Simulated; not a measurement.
# Ra2NCl (Ba2NCl-type): the equilibrium volume, part 2 of 4

Aim: the volume at which the pressure of Ra2NCl (Ba2NCl-type) vanishes. The start comes from a prototype table, not from a measured structure.

DFT PBE, scalar-relativistic, plane waves, PAW. The steps go on from the part before.

### 4 Next volume: 37.463 Å³/atom, shape and atoms relaxed (PBE, 6×6×6 mesh)

The input, input.yaml:

```yaml
crystal:
  lattice:
    - [2.2722762483, 1.3118993037, 8.3780690383]
    - [-2.2722762483, 1.3118993037, 8.3780690383]
    - [0.0, -2.6237986073, 8.3780690383]
  atoms:
    - { symbol: Ra, position: [0.2280534645, 0.2280534645, 0.2280534645] }
    - { symbol: Ra, position: [0.7719465355, 0.7719465355, 0.7719465355] }
    - { symbol: Cl, position: [0.0, 0.0, 0.0] }
    - { symbol: "N", position: [0.5, 0.5, 0.5] }
basis:
  ecutwfc: 600
  ecutrho_ratio: 5
kpoints:
  mp_grid: { grid: [6, 6, 6] }
hamiltonian:
  xc: pbe
scf:
  occupations: { method: gaussian, width: 0.05 }
output:
  forces: true
  stress: true
  eigenvalues: true
relax:
  f_tol: 0.04
  max_steps: 40
  cell: { stress_tol: 0.4, fix: [volume] }
```

Run with:

```bash
$ dft run input.yaml --threads 2 --pin off --max-ram 3072MiB --backend cpu --events-out ev --progress --plain --runs-dir out
```

Log:

```text
Warning: RAYON_NUM_THREADS=2 ignored (pool sized by the plan → 2); use --threads N
basis.fft_grid_basis auto: the FFT boxes are laid along the combinations [[1, 0, -1], [0, 1, -1], [0, 0, 1]] of the cell's own vectors, 4.545, 4.545 and 8.779 Å long. The dense box has 45×45×80 points. Along the cell's own vectors, as sized, it would have 80×80×80, 3.16 times as many. Of the 12 symmetry operations that the crystal satisfies within crystal.symmetry.tolerance (time reversal apart; of a slab, those that keep its plane) the dense box along the cell's own vectors carries 12, and the one as laid loses 8 of those. basis.fft_grid_basis: typed keeps the cell's own vectors: state it where this run's energies or levels are differenced outside the engine with another run's, or held beside a run that keeps those vectors.
Engine: dft, x86_64-unknown-linux-gnu
Pseudopotentials: kind: paw
Pseudopotential: Ra, paw, valence charge 20, recommended cutoff 540 eV (normal), Ra.paw
Pseudopotential: Cl, paw, valence charge 7, recommended cutoff 420 eV (normal), Cl.paw
Pseudopotential: N, paw, valence charge 5, recommended cutoff 420 eV (normal), N.paw
Functional definition: PBE
  parameter kappa = 0.804
  parameter beta = 0.06672455060314922
  exchange = pbe_x(kappa = kappa, mu = beta*pi^2/3)
  correlation = pbe_c(beta = beta)
Crystal: 4 atoms, lattice volume = 149.850 Å³
Basis set: ecut = 600 eV, 4983 PW (Γ), FFT grids on a1−a3, a2−a3, a3, exchange–correlation on 90×90×160 points (8 copies of the dense FFT grid, shifted against one another)
Bands: 32, of which v1, the nominal top of the filled ones, is band 26 counted from 1 (25 counted from 0)
Symmetry: 12 space group operations
Space group: R-3m (ITA 166), of the structure as read, at distance tolerance 5.3e-5 Å
k-points: 32 of 216
Non-local potential: Ra, projectors of the file, l = 0: 3, l = 1: 3, l = 2: 3, l = 3: 3
Non-local potential: Cl, projectors of the file, l = 0: 2, l = 1: 2, l = 2: 2
Non-local potential: N, projectors of the file, l = 0: 2, l = 1: 2, l = 2: 1
PAW form: soft (Blöchl's): semilocal exchange-correlation on the pseudo side does not see the compensation charge
PAW one-centre angular grid: Ra, 590 points (default); XC on 64 Gauss nodes
PAW one-centre angular grid: Cl, 110 points (default); XC on 64 Gauss nodes
PAW one-centre angular grid: N, 110 points (default); XC on 64 Gauss nodes
Initial density: superposition of atomic densities (chi_scale 0.1, normalization cell, long waves kept (reshape's long-wave potential 0.33 eV rms))
Initial wavefunctions: pseudopotential atomic-orbital guess
Functional: x = pbe(κ = 0.804, μ = 0.2195149727645171), c = pbe(β = 0.06672455060314922)
SCF iter   1: F=—  HF=-32191.371563 eV  |F-HF|=—  |Δ(HF+E_count)|=         —  Δρ=1.07e-1  dr2=9.39e1  ethr=3.10e-3  ⟨swp⟩=10.8  Hψ=5631  notcnv=0
preconditioner: auto → Kerker (q_TF=auto, 2.287 Å⁻¹)  [metal: Δε(μ)=0.018 eV  Ē_g=10.465 eV  σ=0.050 eV  W_gap=0.20  n_scr=30 (ndim 8)  ℏωp=16.1 eV  f_vac=0.010  D(μ)=7.07/eV (n_scr^D=60)]
SCF iter   2: F=—  HF=-32186.589548 eV  |F-HF|=—  |Δ(HF+E_count)|=    4.78e0  Δρ=3.56e-2  dr2=1.00e1  ethr=3.10e-3  ⟨swp⟩=3.4  Hψ=1919  notcnv=0  defer=36
preconditioner: auto → Resta (q_TF=auto, 2.287 Å⁻¹)  ε∞=3.3  [insulator: Δε(μ)=0.092 eV  Ē_g=10.588 eV  σ=0.050 eV  W_gap=0.76  n_scr=30 (ndim 8)  ℏωp=16.1 eV  f_vac=0.001  D(μ)=0.20/eV (n_scr^D=0)  ε∞_Penn≈3.3]
SCF iter   3: F=—  HF=-32185.374656 eV  |F-HF|=—  |Δ(HF+E_count)|=    1.21e0  Δρ=1.94e-2  dr2=4.26e0  ethr=3.10e-3  ⟨swp⟩=3.7  Hψ=1933  notcnv=0  defer=42
SCF iter   4: F=—  HF=-32184.574359 eV  |F-HF|=—  |Δ(HF+E_count)|=   8.00e-1  Δρ=1.26e-2  dr2=1.70e0  ethr=3.10e-3  ⟨swp⟩=3.3  Hψ=1639  notcnv=0  defer=44
SCF iter   5: F=—  HF=-32184.266362 eV  |F-HF|=—  |Δ(HF+E_count)|=   3.08e-1  Δρ=9.49e-3  dr2=7.98e-1  ethr=3.10e-3  ⟨swp⟩=3.2  Hψ=1275  notcnv=0  defer=44
SCF iter   6: F=—  HF=-32184.125363 eV  |F-HF|=—  |Δ(HF+E_count)|=   1.41e-1  Δρ=6.38e-3  dr2=3.67e-1  ethr=1.54e-3  ⟨swp⟩=3.3  Hψ=1501  notcnv=0  defer=47
SCF iter   7: F=—  HF=-32184.054278 eV  |F-HF|=—  |Δ(HF+E_count)|=   7.11e-2  Δρ=3.84e-3  dr2=1.20e-1  ethr=7.06e-4  ⟨swp⟩=3.6  Hψ=1463  notcnv=0  defer=48
SCF iter   8: F=—  HF=-32184.032328 eV  |F-HF|=—  |Δ(HF+E_count)|=   2.20e-2  Δρ=1.98e-3  dr2=2.71e-2  ethr=2.30e-4  ⟨swp⟩=4.2  Hψ=1768  notcnv=0  defer=53
SCF iter   9: F=—  HF=-32184.027728 eV  |F-HF|=—  |Δ(HF+E_count)|=   4.60e-3  Δρ=1.14e-3  dr2=1.15e-2  ethr=5.21e-5  ⟨swp⟩=2.2  Hψ=1277  notcnv=0  defer=49
SCF iter  10: F=—  HF=-32184.023845 eV  |F-HF|=—  |Δ(HF+E_count)|=   3.88e-3  Δρ=1.21e-4  dr2=3.52e-5  ethr=2.22e-5  ⟨swp⟩=3.5  Hψ=1648  notcnv=0  defer=52
SCF iter  11: F=—  HF=-32184.024004 eV  |F-HF|=—  |Δ(HF+E_count)|=   1.60e-4  Δρ=3.93e-5  dr2=4.12e-6  ethr=6.77e-8  ⟨swp⟩=2.6  Hψ=2175  notcnv=0  defer=49
SCF iter  12: F=—  HF=-32184.024005 eV  |F-HF|=—  |Δ(HF+E_count)|=   1.10e-6  Δρ=1.06e-5  dr2=2.51e-7  ethr=7.92e-9  ⟨swp⟩=2.0  Hψ=1360  notcnv=0  defer=49
SCF iter  13: F=-32184.024006 eV  HF=-32184.024006 eV  |F-HF|=2.04e-8  |Δ(HF+E_count)|=   1.82e-7  Δρ=2.41e-6  dr2=1.60e-8  ethr=1.92e-10  ⟨swp⟩=15.2  Hψ=6692  notcnv=0
SCF 1 converged in 13 iterations: F = -32184.024006 eV  dr2 = 1.60e-8
relax step   1: F+E_penalty+E_count = -32184.02400564 eV  Δ(F+E_penalty+E_count) = +0.000e0 eV  max|allowed force component| = 9.012e-2 eV/Å  Δτ_max = 0.0000 Å  P = -4.243 GPa  Ω = 149.850 Å³  fix = [volume]  reactions: volume -4.243 GPa  (13 SCF iters, dr2 threshold 1.00e-7 eV, accepted)
[... 13 lines left out ...]
relax step   2: F+E_penalty+E_count = -32184.01066094 eV  Δ(F+E_penalty+E_count) = +1.334e-2 eV  max|allowed force component| = 3.261e-1 eV/Å  Δτ_max = 0.0529 Å  P = -4.567 GPa  Ω = 149.850 Å³  energy of the carried Pulay correction = +8.849e-19 eV  fix = [volume]  (7 SCF iters, dr2 threshold 4.00e-7 eV, rejected (line search))
[... 13 lines left out ...]
relax step   3: F+E_penalty+E_count = -32184.02680737 eV  Δ(F+E_penalty+E_count) = -2.802e-3 eV  max|allowed force component| = 1.712e-2 eV/Å  Δτ_max = 0.0132 Å  P = -4.327 GPa  Ω = 149.850 Å³  energy of the carried Pulay correction = -1.327e-18 eV  fix = [volume]  reactions: volume -4.327 GPa  (9 SCF iters, accepted)
[... 8 lines left out ...]
relax step   4: F+E_penalty+E_count = -32184.02680714 eV  Δ(F+E_penalty+E_count) = +2.294e-7 eV  max|allowed force component| = 1.715e-2 eV/Å  Δτ_max = 0.0000 Å  P = -4.327 GPa  Ω = 149.850 Å³  fix = [volume]  reactions: volume -4.327 GPa  stress off target by 1.29e-1 GPa on what of the cell is left free  SCF on the basis re-selected at this cell (its energy is not comparable with the rows above)  (3 SCF iters)
basis re-selected at this cell: Δ(F+E_penalty+E_count) = +2.294e-7 eV, ΔP = -0.000 GPa vs the last step (what re-selecting the basis moved, of the pressure what is left beyond the Pulay correction that the steps carried, after the strain that the cell walked since its last selection, with what the two solves' SCF thresholds leave and, on support functions, any second-order correction that the steps lacked; it is no measure of the basis error at this ecutwfc). This SCF's stress stands 1.29e-1 GPa from its target on what of the cell is left free (relax.cell.stress_tol is 4.00e-1 GPa) and its largest allowed force component is 1.72e-2 eV/Å (relax.f_tol is 4.00e-2 eV/Å): within both
SCF converged after 3 iterations
Free energy (F): -32184.026807 eV
Harris-Foulkes:  -32184.026807 eV  (|F-HF|=8.29e-8)
Internal energy: -32184.026807 eV  (E = F + TS)
E sigma→0 (E₀):  -32184.026807 eV
Fermi energy:    7.489697 eV
--- Per-component energies (eV) ---
  E_band       = -1223.517770
  E_kinetic    = 931.651536
  E_local      = -7254.408167  (includes V_loc(G=0)·N_el)
  E_nonlocal   = 1044.136488
  E_hartree    = 2749.458656
  E_xc         = -1362.280171
  E_vxc        = -585.506865  (∫ρ·V_xc dr)
  E_paw        = -23641.929077  (= ΣΔE_a)
  E_vpaw       = -858.308858  (= ΣTr[D̂ρ^β])
  E_aug_tail   = 0.000471  (compensation charges beyond the density's cutoff)
  E_ewald      = -4650.656543
  E_smearing   = -0.000000  (= −TS)
  E_closure    = -0.000000  (closes the sum)
  Σ components = -32184.026807   (vs F -32184.026807, Δ=0.00e0)
--- Forces (eV/Å), atoms counted from 1 ---
  atom   1  Ra     0.00000000    -0.00000000    -0.01715406
  atom   2  Ra     0.00000000     0.00000000     0.01715406
  atom   3  Cl     0.00000000     0.00000000    -0.00000000
  atom   4  N      0.00000000     0.00000000     0.00000000
  max |Σ_I F_I| component: 3.47e-18 eV/Å
--- Stress (GPa, compression-positive) ---
       -4.391218       0.000000      -0.000000
        0.000000      -4.391218       0.000000
       -0.000000       0.000000      -4.198087
  P = ⅓ Tr σ = -4.3268 GPa (-43.268 kbar)
--- Band table (eV; the first three rows and the last of 32) ---
  k-point 0: bands = ["-56.2976", "-56.2976", "-56.2928", "-56.2928", "-56.2925", "-56.2925", "-56.2822", "-56.2822", "-56.2822", "-56.2822", "-22.2939", "-22.2331", "-8.0570", "-4.9460", "-3.8392", "-3.8392", "-3.7786", "-3.7172", "-3.7172", "-2.7799", "3.3133", "3.9516", "3.9516", "6.1607", "6.7698", "6.7698", "7.6925", "10.2720", "10.3164", "10.6079", "10.6079", "11.9285"]
[... 3 lines left out ...]
--- Relaxed structure (3 steps of the walk, 2 accepted, 1 SCFs on fresh bases) ---
  F+E_penalty+E_count = -32184.02680714 eV   max|allowed force component| = 1.715e-2 eV/Å   (the final SCF, on the basis selected at the relaxed cell)
  cell:  # Å, volume = 149.8500 Å³
    - [2.266662346191543, 1.3086581157524266, 8.419620797905342]
    - [-2.266662346191543, 1.3086581157524266, 8.419620797905342]
    - [7.679126173963068e-19, -2.617316231454605, 8.41962079791315]
  atoms:
    - { symbol: Ra, position: [0.22857676969537669, 0.22857676969537669, 0.22857676969537674] }
    - { symbol: Ra, position: [0.7714232303046232, 0.7714232303046232, 0.7714232303046235] }
    - { symbol: Cl, position: [1.0022279959918345e-31, 1.002126463285109e-31, -2.0043831939682256e-31] }
    - { symbol: N, position: [0.5, 0.5, 0.5] }
```

Wall time 22 s (2 threads of AMD EPYC 9R14 (Zen 4), shared host); peak memory 0.93 GiB.

Relaxation path:

| step | energy from step 1 (meV/atom) | largest force component (eV/Å) | pressure (GPa) | volume (Å³/atom) |
| --- | --- | --- | --- | --- |
| 1 | 0.0 | 0.090 | -4.24 | 37.463 |
| 2 | 3.3 | 0.326 | -4.57 | 37.463 |
| 3 | -0.7 | 0.017 | -4.33 | 37.463 |
| 4 | -0.7 | 0.017 | -4.33 | 37.463 |

Step 1 is the start. Step 2 was tried and not accepted. Step 4 repeats the geometry before it on a plane-wave basis chosen anew for the final cell, which leaves the energy as it was. The run keeps the 12 symmetry operations that it found, so it can't reach a distortion that breaks them.

This gives: volume 37.463 Å³/atom, pressure -4.33 GPa, gap on the mesh 0.41 eV.

### 5 Next volume: 35.589 Å³/atom, shape and atoms relaxed (PBE, 6×6×6 mesh)

The input, input.yaml:

```yaml
crystal:
  lattice:
    - [2.2282369171, 1.2864731839, 8.2768877867]
    - [-2.2282369171, 1.2864731839, 8.2768877867]
    - [0.0, -2.5729463678, 8.2768877867]
  atoms:
    - { symbol: Ra, position: [0.2285767697, 0.2285767697, 0.2285767697] }
    - { symbol: Ra, position: [0.7714232303, 0.7714232303, 0.7714232303] }
    - { symbol: Cl, position: [0.0, 0.0, 0.0] }
    - { symbol: "N", position: [0.5, 0.5, 0.5] }
basis:
  ecutwfc: 600
  ecutrho_ratio: 5
kpoints:
  mp_grid: { grid: [6, 6, 6] }
hamiltonian:
  xc: pbe
scf:
  occupations: { method: gaussian, width: 0.05 }
output:
  forces: true
  stress: true
  eigenvalues: true
relax:
  f_tol: 0.04
  max_steps: 40
  cell: { stress_tol: 0.4, fix: [volume] }
```

Run with:

```bash
$ dft run input.yaml --threads 2 --pin off --max-ram 3072MiB --backend cpu --events-out ev --progress --plain --runs-dir out
```

Log:

```text
Warning: RAYON_NUM_THREADS=2 ignored (pool sized by the plan → 2); use --threads N
basis.fft_grid_basis auto: the FFT boxes are laid along the combinations [[1, 0, -1], [0, 1, -1], [0, 0, 1]] of the cell's own vectors, 4.456, 4.456 and 8.668 Å long. The dense box has 40×40×80 points. Along the cell's own vectors, as sized, it would have 80×80×80, 4.00 times as many. Of the 12 symmetry operations that the crystal satisfies within crystal.symmetry.tolerance (time reversal apart; of a slab, those that keep its plane) the dense box along the cell's own vectors carries 12, and the one as laid loses 8 of those. basis.fft_grid_basis: typed keeps the cell's own vectors: state it where this run's energies or levels are differenced outside the engine with another run's, or held beside a run that keeps those vectors.
[... 10 set-up lines as earlier in the session ...]
Crystal: 4 atoms, lattice volume = 142.358 Å³
Basis set: ecut = 600 eV, 4761 PW (Γ), FFT grids on a1−a3, a2−a3, a3, exchange–correlation on 80×80×160 points (8 copies of the dense FFT grid, shifted against one another)
Bands: 32, of which v1, the nominal top of the filled ones, is band 26 counted from 1 (25 counted from 0)
[... 1 set-up line as earlier in the session ...]
Space group: R-3m (ITA 166), of the structure as read, at distance tolerance 5.2e-5 Å
k-points: 32 of 216
[... 7 set-up lines as earlier in the session ...]
Initial density: superposition of atomic densities (chi_scale 0.1, normalization cell, long waves kept (reshape's long-wave potential 0.31 eV rms))
[... 2 set-up lines as earlier in the session ...]
SCF iter   1: F=—  HF=-32191.666582 eV  |F-HF|=—  |Δ(HF+E_count)|=         —  Δρ=1.09e-1  dr2=9.14e1  ethr=3.10e-3  ⟨swp⟩=10.6  Hψ=5582  notcnv=0
preconditioner: auto → Kerker (q_TF=auto, 2.307 Å⁻¹)  [metal: Δε(μ)=0.027 eV  Ē_g=10.562 eV  σ=0.050 eV  W_gap=0.29  n_scr=30 (ndim 8)  ℏωp=16.5 eV  f_vac=0.004  D(μ)=7.72/eV (n_scr^D=68)]
SCF iter   2: F=—  HF=-32186.966172 eV  |F-HF|=—  |Δ(HF+E_count)|=    4.70e0  Δρ=3.77e-2  dr2=1.07e1  ethr=3.10e-3  ⟨swp⟩=3.3  Hψ=1907  notcnv=0  defer=36
preconditioner: auto → Resta (q_TF=auto, 2.307 Å⁻¹)  ε∞=3.4  [insulator: Δε(μ)=0.126 eV  Ē_g=10.663 eV  σ=0.050 eV  W_gap=0.91  n_scr=30 (ndim 8)  ℏωp=16.5 eV  f_vac=0.000  D(μ)=0.09/eV (n_scr^D=0)  ε∞_Penn≈3.4]
SCF iter   3: F=—  HF=-32185.690401 eV  |F-HF|=—  |Δ(HF+E_count)|=    1.28e0  Δρ=2.11e-2  dr2=4.68e0  ethr=3.10e-3  ⟨swp⟩=3.8  Hψ=1977  notcnv=0  defer=44
SCF iter   4: F=—  HF=-32184.837086 eV  |F-HF|=—  |Δ(HF+E_count)|=   8.53e-1  Δρ=1.38e-2  dr2=1.94e0  ethr=3.10e-3  ⟨swp⟩=3.2  Hψ=1632  notcnv=0  defer=45
SCF iter   5: F=—  HF=-32184.482964 eV  |F-HF|=—  |Δ(HF+E_count)|=   3.54e-1  Δρ=1.05e-2  dr2=9.09e-1  ethr=3.10e-3  ⟨swp⟩=3.2  Hψ=1318  notcnv=0  defer=45
SCF iter   6: F=—  HF=-32184.319771 eV  |F-HF|=—  |Δ(HF+E_count)|=   1.63e-1  Δρ=6.96e-3  dr2=4.09e-1  ethr=1.75e-3  ⟨swp⟩=3.2  Hψ=1481  notcnv=0  defer=49
SCF iter   7: F=—  HF=-32184.240639 eV  |F-HF|=—  |Δ(HF+E_count)|=   7.91e-2  Δρ=4.06e-3  dr2=1.27e-1  ethr=7.87e-4  ⟨swp⟩=3.9  Hψ=1528  notcnv=0  defer=49
SCF iter   8: F=—  HF=-32184.217581 eV  |F-HF|=—  |Δ(HF+E_count)|=   2.31e-2  Δρ=2.09e-3  dr2=2.85e-2  ethr=2.44e-4  ⟨swp⟩=4.2  Hψ=1760  notcnv=0  defer=53
SCF iter   9: F=—  HF=-32184.212504 eV  |F-HF|=—  |Δ(HF+E_count)|=   5.08e-3  Δρ=1.16e-3  dr2=1.12e-2  ethr=5.48e-5  ⟨swp⟩=2.4  Hψ=1335  notcnv=0  defer=53
SCF iter  10: F=—  HF=-32184.208745 eV  |F-HF|=—  |Δ(HF+E_count)|=   3.76e-3  Δρ=1.22e-4  dr2=3.26e-5  ethr=2.15e-5  ⟨swp⟩=3.5  Hψ=1613  notcnv=0  defer=52
SCF iter  11: F=—  HF=-32184.208903 eV  |F-HF|=—  |Δ(HF+E_count)|=   1.57e-4  Δρ=3.70e-5  dr2=3.23e-6  ethr=6.28e-8  ⟨swp⟩=2.5  Hψ=2168  notcnv=0  defer=50
SCF iter  12: F=—  HF=-32184.208904 eV  |F-HF|=—  |Δ(HF+E_count)|=   1.31e-6  Δρ=1.08e-5  dr2=2.35e-7  ethr=6.21e-9  ⟨swp⟩=2.0  Hψ=1373  notcnv=0  defer=50
SCF iter  13: F=-32184.208904 eV  HF=-32184.208904 eV  |F-HF|=2.04e-8  |Δ(HF+E_count)|=   1.43e-7  Δρ=2.17e-6  dr2=1.22e-8  ethr=1.92e-10  ⟨swp⟩=15.2  Hψ=6681  notcnv=0
SCF 1 converged in 13 iterations: F = -32184.208904 eV  dr2 = 1.22e-8
relax step   1: F+E_penalty+E_count = -32184.20890421 eV  Δ(F+E_penalty+E_count) = +0.000e0 eV  max|allowed force component| = 1.281e-1 eV/Å  Δτ_max = 0.0000 Å  P = -3.409 GPa  Ω = 142.358 Å³  fix = [volume]  reactions: volume -3.409 GPa  (13 SCF iters, dr2 threshold 1.00e-7 eV, accepted)
[... 12 lines left out ...]
relax step   2: F+E_penalty+E_count = -32184.18899468 eV  Δ(F+E_penalty+E_count) = +1.991e-2 eV  max|allowed force component| = 3.915e-1 eV/Å  Δτ_max = 0.0642 Å  P = -3.838 GPa  Ω = 142.358 Å³  energy of the carried Pulay correction = -1.342e-18 eV  fix = [volume]  (7 SCF iters, dr2 threshold 4.00e-7 eV, rejected (line search))
[... 12 lines left out ...]
relax step   3: F+E_penalty+E_count = -32184.21133736 eV  Δ(F+E_penalty+E_count) = -2.433e-3 eV  max|allowed force component| = 4.056e-3 eV/Å  Δτ_max = 0.0157 Å  P = -3.518 GPa  Ω = 142.358 Å³  energy of the carried Pulay correction = +8.948e-19 eV  fix = [volume]  reactions: volume -3.518 GPa  (9 SCF iters, accepted)
[... 8 lines left out ...]
relax step   4: F+E_penalty+E_count = -32184.21133624 eV  Δ(F+E_penalty+E_count) = +1.119e-6 eV  max|allowed force component| = 4.004e-3 eV/Å  Δτ_max = 0.0000 Å  P = -3.518 GPa  Ω = 142.358 Å³  fix = [volume]  reactions: volume -3.518 GPa  stress off target by 1.22e-2 GPa on what of the cell is left free  SCF on the basis re-selected at this cell (its energy is not comparable with the rows above)  (3 SCF iters)
basis re-selected at this cell: Δ(F+E_penalty+E_count) = +1.119e-6 eV, ΔP = -0.000 GPa vs the last step (what re-selecting the basis moved, of the pressure what is left beyond the Pulay correction that the steps carried, after the strain that the cell walked since its last selection, with what the two solves' SCF thresholds leave and, on support functions, any second-order correction that the steps lacked; it is no measure of the basis error at this ecutwfc). This SCF's stress stands 1.22e-2 GPa from its target on what of the cell is left free (relax.cell.stress_tol is 4.00e-1 GPa) and its largest allowed force component is 4.00e-3 eV/Å (relax.f_tol is 4.00e-2 eV/Å): within both
SCF converged after 3 iterations
Free energy (F): -32184.211336 eV
Harris-Foulkes:  -32184.211336 eV  (|F-HF|=2.76e-10)
Internal energy: -32184.211336 eV  (E = F + TS)
E sigma→0 (E₀):  -32184.211336 eV
Fermi energy:    8.089931 eV
--- Per-component energies (eV) ---
  E_band       = -1192.120099
  E_kinetic    = 933.645766
  E_local      = -7100.316244  (includes V_loc(G=0)·N_el)
  E_nonlocal   = 1044.360222
  E_hartree    = 2687.645953
  E_xc         = -1363.114241
  E_vxc        = -586.652181  (∫ρ·V_xc dr)
  E_paw        = -23642.054947  (= ΣΔE_a)
  E_vpaw       = -858.450113  (= ΣTr[D̂ρ^β])
  E_aug_tail   = 0.000459  (compensation charges beyond the density's cutoff)
  E_ewald      = -4744.378305
  E_smearing   = -0.000000  (= −TS)
  E_closure    = -0.000000  (closes the sum)
  Σ components = -32184.211336   (vs F -32184.211336, Δ=0.00e0)
--- Forces (eV/Å), atoms counted from 1 ---
  atom   1  Ra     0.00000000     0.00000000     0.00400418
  atom   2  Ra     0.00000000    -0.00000000    -0.00400418
  atom   3  Cl    -0.00000000     0.00000000    -0.00000000
  atom   4  N      0.00000000     0.00000000     0.00000000
  max |Σ_I F_I| component: 8.67e-19 eV/Å
--- Stress (GPa, compression-positive) ---
       -3.523637       0.000000       0.000000
        0.000000      -3.523637      -0.000000
        0.000000      -0.000000      -3.505378
  P = ⅓ Tr σ = -3.5176 GPa (-35.176 kbar)
--- Band table (eV; the first three rows and the last of 32) ---
  k-point 0: bands = ["-55.6141", "-55.6140", "-55.6099", "-55.6099", "-55.6096", "-55.6096", "-55.5994", "-55.5994", "-55.5994", "-55.5994", "-21.6355", "-21.5657", "-7.6867", "-4.4415", "-3.1604", "-3.1604", "-3.1146", "-3.0346", "-3.0346", "-2.1232", "3.7078", "4.3649", "4.3649", "6.6454", "7.2869", "7.2869", "8.3382", "10.7725", "10.9411", "11.2249", "11.2249", "12.6052"]
[... 3 lines left out ...]
--- Relaxed structure (3 steps of the walk, 2 accepted, 1 SCFs on fresh bases) ---
  F+E_penalty+E_count = -32184.21133624 eV   max|allowed force component| = 4.004e-3 eV/Å   (the final SCF, on the basis selected at the relaxed cell)
  cell:  # Å, volume = 142.3575 Å³
    - [2.2255017791022627, 1.2848940512466827, 8.297244851120334]
    - [-2.2255017791022627, 1.2848940512466827, 8.297244851120334]
    - [0.0, -2.5697881024933653, 8.297244851120334]
  atoms:
    - { symbol: Ra, position: [0.22920730001644274, 0.22920730001644274, 0.22920730001644274] }
    - { symbol: Ra, position: [0.7707926999835572, 0.7707926999835572, 0.7707926999835572] }
    - { symbol: Cl, position: [-5.685456302783501e-38, -5.685456302783501e-38, 1.1370912605567001e-37] }
    - { symbol: N, position: [0.4999999999999999, 0.4999999999999999, 0.4999999999999999] }
```

Run time: 21 s. Hardware: 2 threads of AMD EPYC 9R14 (Zen 4), shared host; peak memory 0.88 GiB.

Step by step:

| step | energy from step 1 (meV/atom) | largest force component (eV/Å) | pressure (GPa) | volume (Å³/atom) |
| --- | --- | --- | --- | --- |
| 1 | 0.0 | 0.128 | -3.41 | 35.589 |
| 2 | 5.0 | 0.392 | -3.84 | 35.589 |
| 3 | -0.6 | 0.004 | -3.52 | 35.589 |
| 4 | -0.6 | 0.004 | -3.52 | 35.589 |

Step 1 is the start. Step 2 was tried and not accepted. Step 4 repeats the geometry before it on a plane-wave basis chosen anew for the final cell, which leaves the energy as it was.

Read off: volume 35.589 Å³/atom, pressure -3.52 GPa, mesh gap 0.50 eV.

[end of part 2 of 4]
